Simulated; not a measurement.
# SiB5: from a guess to a relaxed structure, part 2 of 3

Aim: relax a trial structure of SiB5 and see where it ends.

DFT PBE, scalar-relativistic, plane waves, PAW. The steps go on from the part before.

## (4) Relaxation on the finer mesh

The end of the coarse run is made exact in the group found at a tolerance of 0.06 Å and reduced to its primitive cell.

Contents of input.yaml:

```yaml
crystal:
  lattice:
    - [3.4833804156, 0.0, 0.0]
    - [-1.7416902078, 3.0166959309, 0.0]
    - [0.0, 0.0, 4.4219287494]
  atoms:
    - { symbol: Si, position: [0.0, 0.0, 0.5] }
    - { symbol: B, position: [0.3333333333, 0.6666666667, 0.5] }
    - { symbol: B, position: [0.0, 0.6817902824, 0.0] }
    - { symbol: B, position: [0.6817902824, 0.0, 0.0] }
    - { symbol: B, position: [0.3182097176, 0.3182097176, 0.0] }
    - { symbol: B, position: [0.6666666667, 0.3333333333, 0.5] }
basis:
  ecutwfc: 420
kpoints:
  mp_grid: { grid: [12, 12, 8] }
hamiltonian:
  xc: pbe
scf:
  occupations: { method: gaussian, width: 0.1 }
output:
  forces: true
  stress: true
  eigenvalues: true
  write_density: true
  write_potential: true
  elf: true
  volumetric_format: npy
relax:
  adjacent_minimum: "off"
  f_tol: 0.01
  max_steps: 80
  cell: { stress_tol: 0.05 }
```

Started as:

```sh
$ dft run input.yaml --threads 1 --pin off --max-ram 2560MiB --backend cpu --events-out ev --progress --plain --runs-dir out
```

Standard output:

```text
Warning: RAYON_NUM_THREADS=1 ignored (pool sized by the plan → 1); use --threads N
Engine: dft, aarch64-unknown-linux-gnu
Pseudopotentials: kind: paw
Pseudopotential: Si, paw, valence charge 4, recommended cutoff 420 eV (normal), Si.paw
Pseudopotential: B, paw, valence charge 3, recommended cutoff 420 eV (normal), B.paw
Functional definition: PBE
  parameter kappa = 0.804
  parameter beta = 0.06672455060314922
  exchange = pbe_x(kappa = kappa, mu = beta*pi^2/3)
  correlation = pbe_c(beta = beta)
Crystal: 6 atoms, lattice volume = 46.467 Å³
Basis set: ecut = 420 eV, 909 PW (Γ), exchange–correlation on 48×48×60 points (8 copies of the dense FFT grid, shifted against one another)
Bands: 16, of which v1, the nominal top of the filled ones, is band 10 counted from 1 (9 counted from 0)
Symmetry: 12 space group operations
Space group: P-62m (ITA 189), of the structure as read, at distance tolerance 3.6e-5 Å
k-points: 95 of 1152 (time reversal used)
Non-local potential: Si, projectors of the file, l = 0: 2, l = 1: 2, l = 2: 2
Non-local potential: B, projectors of the file, l = 0: 2, l = 1: 2, l = 2: 1
PAW form: soft (Blöchl's): semilocal exchange-correlation on the pseudo side does not see the compensation charge
PAW one-centre angular grid: Si, 110 points (default); XC on 64 Gauss nodes
PAW one-centre angular grid: B, 110 points (default); XC on 64 Gauss nodes
Initial density: superposition of atomic densities (neutral atoms: chi_scale 0, normalization atom), corrected by the library's trained network
Initial wavefunctions: pseudopotential atomic-orbital guess
Functional: x = pbe(κ = 0.804, μ = 0.2195149727645171), c = pbe(β = 0.06672455060314922)
SCF iter   1: F=—  HF=-1406.970022 eV  |F-HF|=—  |Δ(HF+E_count)|=         —  Δρ=6.01e-3  dr2=3.77e-2  ethr=1.77e-3  ⟨swp⟩=5.2  Hψ=8525  notcnv=0  defer=1
preconditioner: auto → none  [metal: Δε(μ)=0.002 eV  Ē_g=10.511 eV  σ=0.100 eV  W_gap=0.01  n_scr=8 (ndim 8)  ℏωp=23.7 eV  f_vac=0.000  D(μ)=1.66/eV (n_scr^D=20)  sad-step TF]
SCF iter   2: F=—  HF=-1406.967369 eV  |F-HF|=—  |Δ(HF+E_count)|=   2.65e-3  Δρ=4.26e-3  dr2=2.42e-2  ethr=1.98e-4  ⟨swp⟩=1.0  Hψ=2280  notcnv=0  defer=1
SCF iter   3: F=—  HF=-1406.962535 eV  |F-HF|=—  |Δ(HF+E_count)|=   4.83e-3  Δρ=6.42e-4  dr2=4.78e-4  ethr=1.27e-4  ⟨swp⟩=2.2  Hψ=1905  notcnv=0  defer=1
SCF iter   4: F=—  HF=-1406.962450 eV  |F-HF|=—  |Δ(HF+E_count)|=   8.44e-5  Δρ=1.65e-4  dr2=1.01e-5  ethr=2.51e-6  ⟨swp⟩=2.4  Hψ=2054  notcnv=0  defer=1
SCF iter   5: F=—  HF=-1406.962488 eV  |F-HF|=—  |Δ(HF+E_count)|=   3.75e-5  Δρ=2.86e-5  dr2=9.87e-7  ethr=5.34e-8  ⟨swp⟩=2.4  Hψ=2193  notcnv=0  defer=1
SCF iter   6: F=-1406.962488 eV  HF=-1406.962488 eV  |F-HF|=1.48e-8  |Δ(HF+E_count)|=   1.73e-7  Δρ=5.08e-6  dr2=2.21e-8  ethr=5.26e-10  ⟨swp⟩=11.5  Hψ=10663  notcnv=0
SCF 1 converged in 6 iterations: F = -1406.962488 eV  dr2 = 2.21e-8
relax step   1: F+E_penalty+E_count = -1406.96248769 eV  Δ(F+E_penalty+E_count) = +0.000e0 eV  max|allowed force component| = 4.589e-2 eV/Å  Δτ_max = 0.0000 Å  P = -0.088 GPa  Ω = 46.467 Å³  (6 SCF iters, dr2 threshold 1.00e-7 eV, accepted)
Crystal: 6 atoms, lattice volume = 46.787 Å³
Basis set: ecut = 420 eV, 921 PW (Γ), exchange–correlation on 48×48×60 points (8 copies of the dense FFT grid, shifted against one another)
Initial density: handed on by an earlier stage of this run
Initial wavefunctions: those handed on with the density
iter 1 solved again at ethr=4.82e-6 eV; its pass at ethr=3.10e-3 eV (dr2=9.17e-4 eV) is discarded
SCF iter   1: F=—  HF=-1406.973225 eV  |F-HF|=—  |Δ(HF+E_count)|=         —  Δρ=1.30e-3  dr2=9.16e-4  ethr=4.82e-6  ⟨swp⟩=2.2  Hψ=9841  notcnv=0
preconditioner: auto → none  [metal: Δε(μ)=0.012 eV  Ē_g=10.465 eV  σ=0.100 eV  W_gap=0.07  n_scr=8 (ndim 8)  ℏωp=23.7 eV  f_vac=0.000  D(μ)=1.77/eV (n_scr^D=20)]
SCF iter   2: F=—  HF=-1406.972979 eV  |F-HF|=—  |Δ(HF+E_count)|=   2.46e-4  Δρ=4.78e-4  dr2=9.00e-5  ethr=4.82e-6  ⟨swp⟩=1.3  Hψ=1728  notcnv=0
SCF iter   3: F=—  HF=-1406.972994 eV  |F-HF|=—  |Δ(HF+E_count)|=   1.43e-5  Δρ=6.55e-5  dr2=9.52e-7  ethr=4.74e-7  ⟨swp⟩=2.0  Hψ=2264  notcnv=0
iter 4 did not close the SCF: its close was put off for the readings that it lacked (scf_convergence_deferred on its scf_iter line)
SCF iter   4: F=-1406.972994 eV  HF=-1406.972994 eV  |F-HF|=6.72e-9  |Δ(HF+E_count)|=   1.01e-7  Δρ=1.32e-5  dr2=4.12e-8  ethr=5.01e-9  ⟨swp⟩=2.1  Hψ=2349  notcnv=0
iter 5 did not close the SCF: its close was put off for the readings that it lacked (scf_convergence_deferred on its scf_iter line)
SCF iter   5: F=-1406.972994 eV  HF=-1406.972994 eV  |F-HF|=3.67e-10  |Δ(HF+E_count)|=   1.39e-8  Δρ=1.75e-6  dr2=1.22e-9  ethr=2.17e-10  ⟨swp⟩=2.6  Hψ=2440  notcnv=0
SCF iter   6: F=-1406.972994 eV  HF=-1406.972994 eV  |F-HF|=8.19e-12  |Δ(HF+E_count)|=  8.14e-11  Δρ=2.78e-7  dr2=1.34e-11  ethr=6.43e-12  ⟨swp⟩=4.1  Hψ=6981  notcnv=0
SCF 2 converged in 6 iterations: F = -1406.972994 eV  dr2 = 1.34e-11
relax step   2: F+E_penalty+E_count = -1406.97299373 eV  Δ(F+E_penalty+E_count) = -1.051e-2 eV  max|allowed force component| = 5.998e-3 eV/Å  Δτ_max = 0.0009 Å  P = -0.399 GPa  Ω = 46.787 Å³  energy of the carried Pulay correction = -4.387e-4 eV  (6 SCF iters, dr2 threshold 6.00e-7 eV, accepted)
Crystal: 6 atoms, lattice volume = 47.197 Å³
Basis set: ecut = 420 eV, 939 PW (Γ), exchange–correlation on 48×48×60 points (8 copies of the dense FFT grid, shifted against one another)
iter 1 solved again at ethr=5.17e-5 eV; its pass at ethr=3.10e-3 eV (dr2=9.82e-3 eV) is discarded
SCF iter   1: F=—  HF=-1406.999024 eV  |F-HF|=—  |Δ(HF+E_count)|=         —  Δρ=3.83e-3  dr2=9.93e-3  ethr=5.17e-5  ⟨swp⟩=1.0  Hψ=10459  notcnv=0
preconditioner: auto → none  [metal: Δε(μ)=0.054 eV  Ē_g=10.439 eV  σ=0.100 eV  W_gap=0.30  n_scr=8 (ndim 8)  ℏωp=23.6 eV  f_vac=0.000  D(μ)=1.57/eV (n_scr^D=8)]
SCF iter   2: F=—  HF=-1406.996431 eV  |F-HF|=—  |Δ(HF+E_count)|=   2.59e-3  Δρ=1.35e-3  dr2=8.70e-4  ethr=5.17e-5  ⟨swp⟩=1.3  Hψ=1706  notcnv=0
SCF iter   3: F=—  HF=-1406.996156 eV  |F-HF|=—  |Δ(HF+E_count)|=   2.76e-4  Δρ=1.79e-4  dr2=8.61e-6  ethr=4.58e-6  ⟨swp⟩=2.2  Hψ=2409  notcnv=0
SCF iter   4: F=—  HF=-1406.996204 eV  |F-HF|=—  |Δ(HF+E_count)|=   4.86e-5  Δρ=2.74e-5  dr2=1.62e-7  ethr=4.53e-8  ⟨swp⟩=2.0  Hψ=2391  notcnv=0
iter 5 did not close the SCF: its close was put off for the readings that it lacked (scf_convergence_deferred on its scf_iter line)
SCF iter   5: F=-1406.996204 eV  HF=-1406.996204 eV  |F-HF|=8.20e-10  |Δ(HF+E_count)|=   5.57e-8  Δρ=2.76e-6  dr2=2.88e-9  ethr=8.51e-10  ⟨swp⟩=2.0  Hψ=2439  notcnv=0
SCF iter   6: F=-1406.996204 eV  HF=-1406.996204 eV  |F-HF|=9.55e-12  |Δ(HF+E_count)|=  2.38e-10  Δρ=4.11e-7  dr2=3.71e-11  ethr=1.52e-11  ⟨swp⟩=4.7  Hψ=7696  notcnv=0
SCF 3 converged in 6 iterations: F = -1406.996204 eV  dr2 = 3.71e-11
relax step   3: F+E_penalty+E_count = -1406.99620440 eV  Δ(F+E_penalty+E_count) = -2.321e-2 eV  max|allowed force component| = 2.405e-2 eV/Å  Δτ_max = 0.0013 Å  P = +0.761 GPa  Ω = 47.197 Å³  energy of the carried Pulay correction = -9.957e-4 eV  (6 SCF iters, dr2 threshold 6.00e-7 eV, accepted)
[... from here on, the SCF cycles and remarks between the steps are left out ...]
relax step   4: F+E_penalty+E_count = -1406.99511831 eV  Δ(F+E_penalty+E_count) = +1.086e-3 eV  max|allowed force component| = 1.016e-1 eV/Å  Δτ_max = 0.0095 Å  P = -1.203 GPa  Ω = 48.922 Å³  energy of the carried Pulay correction = -3.290e-3 eV  (6 SCF iters, dr2 threshold 6.00e-7 eV, accepted)
relax step   5: F+E_penalty+E_count = -1407.00081807 eV  Δ(F+E_penalty+E_count) = -5.700e-3 eV  max|allowed force component| = 1.331e-2 eV/Å  Δτ_max = 0.0023 Å  P = +0.046 GPa  Ω = 48.115 Å³  energy of the carried Pulay correction = -2.228e-3 eV  (6 SCF iters, dr2 threshold 6.00e-7 eV, accepted)
relax step   6: F+E_penalty+E_count = -1407.00105018 eV  Δ(F+E_penalty+E_count) = -2.321e-4 eV  max|allowed force component| = 1.015e-3 eV/Å  Δτ_max = 0.0007 Å  P = -0.066 GPa  Ω = 48.081 Å³  energy of the carried Pulay correction = -2.182e-3 eV  (6 SCF iters, accepted)
relax step   7: F+E_penalty+E_count = -1406.96615059 eV  Δ(F+E_penalty+E_count) = +3.490e-2 eV  max|allowed force component| = 1.653e-1 eV/Å  Δτ_max = 0.0075 Å  P = -1.055 GPa  Ω = 47.060 Å³  energy of the carried Pulay correction = -8.104e-4 eV  (6 SCF iters, dr2 threshold 1.45e-7 eV, rejected (line search))
relax step   8: F+E_penalty+E_count = -1407.00141693 eV  Δ(F+E_penalty+E_count) = -3.668e-4 eV  max|allowed force component| = 4.276e-3 eV/Å  Δτ_max = 0.0009 Å  P = -0.020 GPa  Ω = 47.985 Å³  energy of the carried Pulay correction = -2.055e-3 eV  (7 SCF iters, accepted)
relax step   9: F+E_penalty+E_count = -1407.00167626 eV  Δ(F+E_penalty+E_count) = -2.593e-4 eV  max|allowed force component| = 1.545e-2 eV/Å  Δτ_max = 0.0000 Å  P = -0.104 GPa  Ω = 47.921 Å³  energy of the carried Pulay correction = -1.969e-3 eV  (6 SCF iters, dr2 threshold 1.42e-7 eV, accepted)
relax step  10: F+E_penalty+E_count = -1407.00192979 eV  Δ(F+E_penalty+E_count) = -2.535e-4 eV  max|allowed force component| = 3.046e-3 eV/Å  Δτ_max = 0.0042 Å  P = -0.008 GPa  Ω = 47.797 Å³  energy of the carried Pulay correction = -1.803e-3 eV  (6 SCF iters, accepted)
relax step  11: F+E_penalty+E_count = -1407.00188998 eV  Δ(F+E_penalty+E_count) = +3.981e-5 eV  max|allowed force component| = 2.835e-3 eV/Å  Δτ_max = 0.0008 Å  P = +0.017 GPa  Ω = 47.841 Å³  energy of the carried Pulay correction = -1.862e-3 eV  (6 SCF iters, accepted)
relax step  12: F+E_penalty+E_count = -1407.00190981 eV  Δ(F+E_penalty+E_count) = -1.983e-5 eV  max|allowed force component| = 1.365e-3 eV/Å  Δτ_max = 0.0003 Å  P = -0.017 GPa  Ω = 47.831 Å³  energy of the carried Pulay correction = -1.849e-3 eV  (6 SCF iters, accepted)
relax step  13: F+E_penalty+E_count = -1407.00530241 eV  Δ(F+E_penalty+E_count) = -3.393e-3 eV  max|allowed force component| = 1.285e-3 eV/Å  Δτ_max = 0.0000 Å  P = +0.050 GPa  Ω = 47.831 Å³  stress off target by 2.25e-1 GPa  SCF on the basis re-selected at this cell (its energy is not comparable with the rows above)  (6 SCF iters)
relax step  14: F+E_penalty+E_count = -1407.00527511 eV  Δ(F+E_penalty+E_count) = +2.730e-5 eV  max|allowed force component| = 4.501e-4 eV/Å  Δτ_max = 0.0009 Å  P = +0.015 GPa  Ω = 47.903 Å³  energy of the carried Pulay correction = -1.010e-4 eV  (6 SCF iters, dr2 threshold 1.27e-7 eV, accepted)
iter 1 solved again at ethr=8.37e-7 eV; its pass at ethr=3.10e-3 eV (dr2=1.59e-4 eV) is discarded
SCF iter   1: F=—  HF=-1407.005352 eV  |F-HF|=—  |Δ(HF+E_count)|=         —  Δρ=7.01e-6  dr2=2.61e-9  ethr=8.37e-7  ⟨swp⟩=2.5  Hψ=11905  notcnv=0
eigensolver tolerance schedule: the retry pair's looser diagonalisation over-reported the residual by 60984.36 of it (diagonalisation noise at an unbounded share of the residual, at the tolerance the schedule requests for it); recorded, not acted on — ethr = c·dr2/N_el stays at c = 1.0e-1
SCF iter   2: F=—  HF=-1407.005392 eV  |F-HF|=—  |Δ(HF+E_count)|=   4.01e-5  Δρ=3.66e-6  dr2=8.89e-10  ethr=1.37e-11  ⟨swp⟩=3.1  Hψ=3310  notcnv=0
SCF iter   3: F=—  HF=-1407.005392 eV  |F-HF|=—  |Δ(HF+E_count)|=   5.91e-9  Δρ=1.74e-6  dr2=1.50e-10  ethr=4.68e-12  ⟨swp⟩=2.7  Hψ=2500  notcnv=0
iter 4 did not close the SCF: its close was put off for the readings that it lacked (scf_convergence_deferred on its scf_iter line)
SCF iter   4: F=-1407.005392 eV  HF=-1407.005392 eV  |F-HF|=1.59e-12  |Δ(HF+E_count)|=   1.74e-9  Δρ=9.73e-8  dr2=4.39e-12  ethr=1.00e-12  ⟨swp⟩=2.0  Hψ=2425  notcnv=0
iter 5 did not close the SCF: its close was put off for the readings that it lacked (scf_convergence_deferred on its scf_iter line)
SCF iter   5: F=-1407.005392 eV  HF=-1407.005392 eV  |F-HF|=0.00e0  |Δ(HF+E_count)|=  4.55e-13  Δρ=4.65e-8  dr2=8.11e-13  ethr=1.00e-12  ⟨swp⟩=1.0  Hψ=1520  notcnv=0
iter 6 did not close the SCF: its close was put off for the readings that it lacked (scf_convergence_deferred on its scf_iter line)
SCF iter   6: F=-1407.005392 eV  HF=-1407.005392 eV  |F-HF|=6.82e-13  |Δ(HF+E_count)|=    0.00e0  Δρ=2.27e-8  dr2=1.38e-13  ethr=1.00e-12  ⟨swp⟩=1.0  Hψ=1520  notcnv=0
iter 7 did not close the SCF: its close was put off for the readings that it lacked (scf_convergence_deferred on its scf_iter line)
SCF iter   7: F=-1407.005392 eV  HF=-1407.005392 eV  |F-HF|=2.27e-13  |Δ(HF+E_count)|=  6.82e-13  Δρ=4.91e-9  dr2=7.11e-15  ethr=1.00e-12  ⟨swp⟩=1.0  Hψ=1520  notcnv=0
SCF iter   8: F=-1407.005392 eV  HF=-1407.005392 eV  |F-HF|=4.55e-13  |Δ(HF+E_count)|=  6.82e-13  Δρ=1.05e-9  dr2=2.83e-16  ethr=1.00e-12  ⟨swp⟩=2.1  Hψ=4527  notcnv=0
SCF 15 converged in 8 iterations: F = -1407.005392 eV  dr2 = 2.83e-16
relax step  15: F+E_penalty+E_count = -1407.00539243 eV  Δ(F+E_penalty+E_count) = -1.173e-4 eV  max|allowed force component| = 4.811e-4 eV/Å  Δτ_max = 0.0000 Å  P = +0.016 GPa  Ω = 47.903 Å³  stress off target by 3.02e-2 GPa  SCF on the basis re-selected at this cell (its energy is not comparable with the rows above)  (8 SCF iters)
basis re-selected at this cell: Δ(F+E_penalty+E_count) = -1.173e-4 eV, ΔP = +0.001 GPa vs the last step (what re-selecting the basis moved, of the pressure what is left beyond the Pulay correction that the steps carried, after the strain that the cell walked since its last selection, with what the two solves' SCF thresholds leave and, on support functions, any second-order correction that the steps lacked; it is no measure of the basis error at this ecutwfc). This SCF's stress stands 3.02e-2 GPa from its target on what of the cell is left free (relax.cell.stress_tol is 5.00e-2 GPa) and its largest allowed force component is 4.81e-4 eV/Å (relax.f_tol is 1.00e-2 eV/Å): within both
SCF converged after 8 iterations
Free energy (F): -1407.005392 eV
Harris-Foulkes:  -1407.005392 eV  (|F-HF|=4.55e-13)
Internal energy: -1406.995991 eV  (E = F + TS)
E sigma→0 (E₀):  -1407.000692 eV
Entropy (-TS):   -0.009401 eV (-1.567 meV/atom)
Fermi energy:    11.321371 eV
--- Per-component energies (eV) ---
  E_band       = 86.154537
  E_kinetic    = 276.986036
  E_local      = -49.910506  (includes V_loc(G=0)·N_el)
  E_nonlocal   = 85.087151
  E_hartree    = 12.966932
  E_xc         = -215.233462
  E_vxc        = -236.966873  (∫ρ·V_xc dr)
  E_paw        = -904.846536  (= ΣΔE_a)
  E_vpaw       = -14.975131  (= ΣTr[D̂ρ^β])
  E_aug_tail   = -0.000005  (compensation charges beyond the density's cutoff)
  E_ewald      = -612.045602
  E_smearing   = -0.009401  (= −TS)
  E_closure    = 0.000000  (closes the sum)
  Σ components = -1407.005392   (vs F -1407.005392, Δ=0.00e0)
--- Forces (eV/Å), atoms counted from 1 ---
  atom   1  Si    -0.00000000     0.00000000     0.00000000
  atom   2  B     -0.00000000     0.00000000     0.00000000
  atom   3  B     -0.00024057     0.00041668     0.00000000
  atom   4  B      0.00048114     0.00000000     0.00000000
  atom   5  B     -0.00024057    -0.00041668     0.00000000
  atom   6  B     -0.00000000     0.00000000     0.00000000
  max |Σ_I F_I| component: 2.22e-16 eV/Å
--- Stress (GPa, compression-positive) ---
        0.008585      -0.000000       0.000000
       -0.000000       0.008585       0.000000
        0.000000       0.000000       0.030172
  P = ⅓ Tr σ = 0.0158 GPa (0.158 kbar)
--- Band table (eV; the first three rows and the last of 95) ---
  k-point 0: bands = ["-5.1599", "-0.2427", "2.1221", "7.0704", "7.0704", "7.6069", "8.2042", "8.2042", "9.6288", "10.3699", "10.3699", "14.5179", "15.2214", "15.4957", "15.4957", "15.5366"]
  k-point 1: bands = ["-5.0735", "-0.8431", "2.8964", "7.1106", "7.1106", "7.6244", "8.2392", "8.2392", "9.6481", "10.2269", "10.2269", "13.7378", "14.8255", "14.8426", "14.8426", "16.2900"]
  k-point 2: bands = ["-4.8194", "-1.8292", "4.4038", "7.2115", "7.2115", "7.6676", "8.3540", "8.3540", "9.6965", "9.8565", "9.8565", "12.0939", "14.2901", "14.3264", "14.3264", "15.7290"]
  k-point 94: bands = ["0.1516", "0.4763", "0.5845", "0.5845", "1.5626", "1.5626", "11.0002", "12.0566", "12.0566", "12.8091", "12.8091", "12.8642", "14.9417", "14.9417", "15.9687", "15.9687"]
--- Relaxed structure (13 steps of the walk, 12 accepted, 2 SCFs on fresh bases) ---
  F+E_penalty+E_count = -1407.00539243 eV   max|allowed force component| = 4.811e-4 eV/Å   (the final SCF, on the basis selected at the relaxed cell)
  cell:  # Å, volume = 47.9028 Å³
    - [3.44382240127861, 7.977425968249373e-33, 0.0]
    - [-1.721911200639305, 2.982437685629203, 0.0]
    - [0.0, 0.0, 4.663897477502769]
  atoms:
    - { symbol: Si, position: [-5.993759476803791e-20, 5.690508685908174e-20, 0.5] }
    - { symbol: B, position: [0.33333333333333337, 0.6666666666666669, 0.5] }
    - { symbol: B, position: [5.551115123125783e-17, 0.684583067155037, 0.0] }
    - { symbol: B, position: [0.6845830671550369, 5.690508685908449e-20, 0.0] }
    - { symbol: B, position: [0.3154169328449633, 0.31541693284496336, 0.0] }
    - { symbol: B, position: [0.6666666666666669, 0.3333333333333333, 0.5] }
```

Wall time 2 min (1 thread of Arm Neoverse V2, shared host); peak memory 0.37 GiB.

Relaxation path:

| step | energy from step 1 (eV/cell) | largest force component (eV/Å) | pressure (GPa) | volume (Å³) |
| --- | --- | --- | --- | --- |
| 1 | 0.0000 | 0.0459 | -0.09 | 46.47 |
| 2 | -0.0105 | 0.0060 | -0.40 | 46.79 |
| 3 | -0.0337 | 0.0240 | 0.76 | 47.20 |
| 4 | -0.0326 | 0.1016 | -1.20 | 48.92 |
| 5 | -0.0383 | 0.0133 | 0.05 | 48.12 |
| 6 | -0.0386 | 0.0010 | -0.07 | 48.08 |
| 7 | -0.0037 | 0.1653 | -1.05 | 47.06 |
| 8 | -0.0389 | 0.0043 | -0.02 | 47.99 |
| 9 | -0.0392 | 0.0155 | -0.10 | 47.92 |
| 10 | -0.0394 | 0.0030 | -0.01 | 47.80 |
| 11 | -0.0394 | 0.0028 | 0.02 | 47.84 |
| 12 | -0.0394 | 0.0014 | -0.02 | 47.83 |
| 13 | -0.0428 | 0.0013 | 0.05 | 47.83 |
| 14 | -0.0428 | 0.0004 | 0.01 | 47.90 |
| 15 | -0.0429 | 0.0005 | 0.02 | 47.90 |

Step 1 is the start. Steps 13, 15 each repeat the geometry before them on a plane-wave basis chosen anew, so the energy can jump there without any move. Step 7 was tried and not accepted.

|  | before | after | change |
| --- | --- | --- | --- |
| a (Å) | 3.483 | 3.444 | -1.1 % |
| b (Å) | 3.483 | 3.444 | -1.1 % |
| c (Å) | 4.422 | 4.664 | +5.5 % |
| volume (Å³/atom) | 7.74 | 7.98 | +3.1 % |
| shortest distance (Å) | 1.920 | 1.881 | -2.0 % |
| space group (0.01 Å) | P-62m | P-62m | same |

The run keeps the 12 symmetry operations of the start, so it could not have lowered the symmetry.

Density in a lattice plane of the grid's cell (edges 3.44 and 3.44 Å, at 0.500 of the third edge), which holds Si and B.

Ten even steps from '0' (0.06 e/Å³) to '9' (0.78 e/Å³):
```
012467777777777777654210
134677888888888777653211
456778899999998887654333
567789999889999887765555
677889986678999877776666
777899864468998777777777
777898643579988777888777
778898655789887778888877
778999888998777889999887
778999999887778999999887
778899998777789988899987
778888887777898755689987
777888777778997534689987
777777777789986436899887
776666777889987668999877
655556677899998899998876
433345678889999998887765
111235677888888887777643
001245777777777777766421
001256777777777777664210
```
Columns run along the first of these edges and rows up along the second, over one cell in 24 and 20 even steps from the bottom left corner. Atoms in the plane (fractional): Si at (1.00, 0.00), B at (0.33, 0.67), B at (0.67, 0.33).

ELF in the same plane.

Ten even steps from '0' (0.01) to '9' (0.79):
```
423478999999888888763223
234689999988889999763222
457899998767789999864333
678999875334789999876555
889998631113689999988877
889986300013799999999998
888873100025899999999998
888762100247999999999998
888764223578999999999888
899887667888899887667888
999999988888887532246789
999999998888864200126899
999999988888742000137899
999999888998731000368999
988878889998631013689999
765567899998753346899998
433346899999876778999875
222236899999988889998643
432246899999988888886422
643357999999888888864224
```
Columns run along the first of these edges and rows up along the second, over one cell in 24 and 20 even steps from the bottom left corner. Atoms in the plane (fractional): Si at (1.00, 0.00), B at (0.33, 0.67), B at (0.67, 0.33).

Both are smooth fields of the valence electrons: close to the nuclei they are not physical.

Outside the cores ELF peaks at 0.79 on the B–Si line, 0.8 Å from B; 0.75 on the B–B line, 1.0 Å from B.

(Part 2 of 3 ends here.)
